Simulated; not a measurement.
# Nb16N15O: the cost of one run

Computed with an electronic-structure code (DFT PBE, scalar-relativistic, plane waves, PAW, and further levels as typed in the inputs, unless a step's input says otherwise).

### 1 The starting structure

The structure is cubic, space group Im-3m (No. 229). Conventional cell: a = 8.840 Å, b = 8.840 Å, c = 8.840 Å, α = 90.00°, β = 90.00°, γ = 90.00°. Nb (site symmetry -3m) has 6 N at 2.21 Å as nearest neighbours. Around Nb (site symmetry -4m2) lie 6 N at 2.21 Å. Nb (site symmetry 4mm) has 5 N at 2.21 Å and 1 O at 2.21 Å as nearest neighbours. N (site symmetry mm2) is surrounded by 6 Nb at 2.21 Å. Around N (site symmetry 4/mmm) lie 6 Nb at 2.21 Å. O (site symmetry m-3m) is surrounded by 6 Nb at 2.21 Å.

Coordinates:

```cif
data_structure
_symmetry_space_group_name_H-M 'Im-3m'
_symmetry_Int_Tables_number 229
_cell_length_a 8.8400
_cell_length_b 8.8400
_cell_length_c 8.8400
_cell_angle_alpha 90.000
_cell_angle_beta 90.000
_cell_angle_gamma 90.000
_cell_volume 690.81
loop_
_atom_site_label
_atom_site_type_symbol
_atom_site_symmetry_multiplicity
_atom_site_Wyckoff_symbol
_atom_site_fract_x
_atom_site_fract_y
_atom_site_fract_z
_atom_site_occupancy
Nb1 Nb 8 c 0.75000 0.75000 0.75000 1
Nb2 Nb 12 d 0.75000 0.50000 0.00000 1
Nb3 Nb 12 e 0.50000 0.50000 0.25000 1
N1 N 24 h 0.00000 0.75000 0.25000 1
N2 N 6 b 0.50000 0.00000 0.00000 1
O1 O 2 a 0.50000 0.50000 0.50000 1
```

### 2 Relaxing cell and atoms: Nb16N15O defect cell, no spin

input.yaml reads:

```yaml
crystal:
  lattice:
    - [-4.42, 4.42, 4.42]
    - [4.42, -4.42, 4.42]
    - [4.42, 4.42, -4.42]
  atoms:
    - { symbol: Nb, position: [0.0, 0.25, 0.75] }
    - { symbol: Nb, position: [0.0, 0.5, 0.5] }
    - { symbol: Nb, position: [0.0, 0.75, 0.25] }
    - { symbol: Nb, position: [0.25, 0.0, 0.75] }
    - { symbol: Nb, position: [0.0, 0.0, 0.0] }
    - { symbol: Nb, position: [0.25, 0.25, 0.5] }
    - { symbol: Nb, position: [0.25, 0.5, 0.25] }
    - { symbol: Nb, position: [0.5, 0.75, 0.75] }
    - { symbol: Nb, position: [0.25, 0.75, 0.0] }
    - { symbol: Nb, position: [0.5, 0.0, 0.5] }
    - { symbol: Nb, position: [0.5, 0.25, 0.25] }
    - { symbol: Nb, position: [0.75, 0.5, 0.75] }
    - { symbol: Nb, position: [0.5, 0.5, 0.0] }
    - { symbol: Nb, position: [0.75, 0.75, 0.5] }
    - { symbol: Nb, position: [0.75, 0.0, 0.25] }
    - { symbol: Nb, position: [0.75, 0.25, 0.0] }
    - { symbol: "N", position: [0.5, 0.0, 0.0] }
    - { symbol: "N", position: [0.5, 0.25, 0.75] }
    - { symbol: "N", position: [0.75, 0.5, 0.25] }
    - { symbol: "N", position: [0.5, 0.5, 0.5] }
    - { symbol: "N", position: [0.75, 0.75, 0.0] }
    - { symbol: "N", position: [0.75, 0.0, 0.75] }
    - { symbol: "N", position: [0.0, 0.25, 0.25] }
    - { symbol: "N", position: [0.75, 0.25, 0.5] }
    - { symbol: "N", position: [0.0, 0.5, 0.0] }
    - { symbol: "N", position: [0.0, 0.75, 0.75] }
    - { symbol: "N", position: [0.25, 0.0, 0.25] }
    - { symbol: "N", position: [0.0, 0.0, 0.5] }
    - { symbol: "N", position: [0.25, 0.25, 0.0] }
    - { symbol: "N", position: [0.25, 0.5, 0.75] }
    - { symbol: "N", position: [0.25, 0.75, 0.5] }
    - { symbol: O, position: [0.5, 0.75, 0.25] }
scf:
  occupations: { method: gaussian, width: 0.1 }
output:
  forces: true
  stress: false
  eigenvalues: true
  write_density: true
  write_potential: true
  elf: true
  volumetric_format: npy
hamiltonian:
  xc: pbe
kpoints:
  mp_grid: { grid: [6, 6, 6] }
relax:
  f_tol: 0.01
  max_steps: 60
  cell: { stress_tol: 0.05 }
```

Run with:

```bash
$ dft run input.yaml --threads 4 --pin off --max-ram 10240MiB --backend cpu --events-out ev --progress --plain --runs-dir out
```

What time and memory should one allow on 4 threads of AMD EPYC 7R43 (Zen 3), shared host?

About 2.8 min, with a peak of 1.9 GiB.
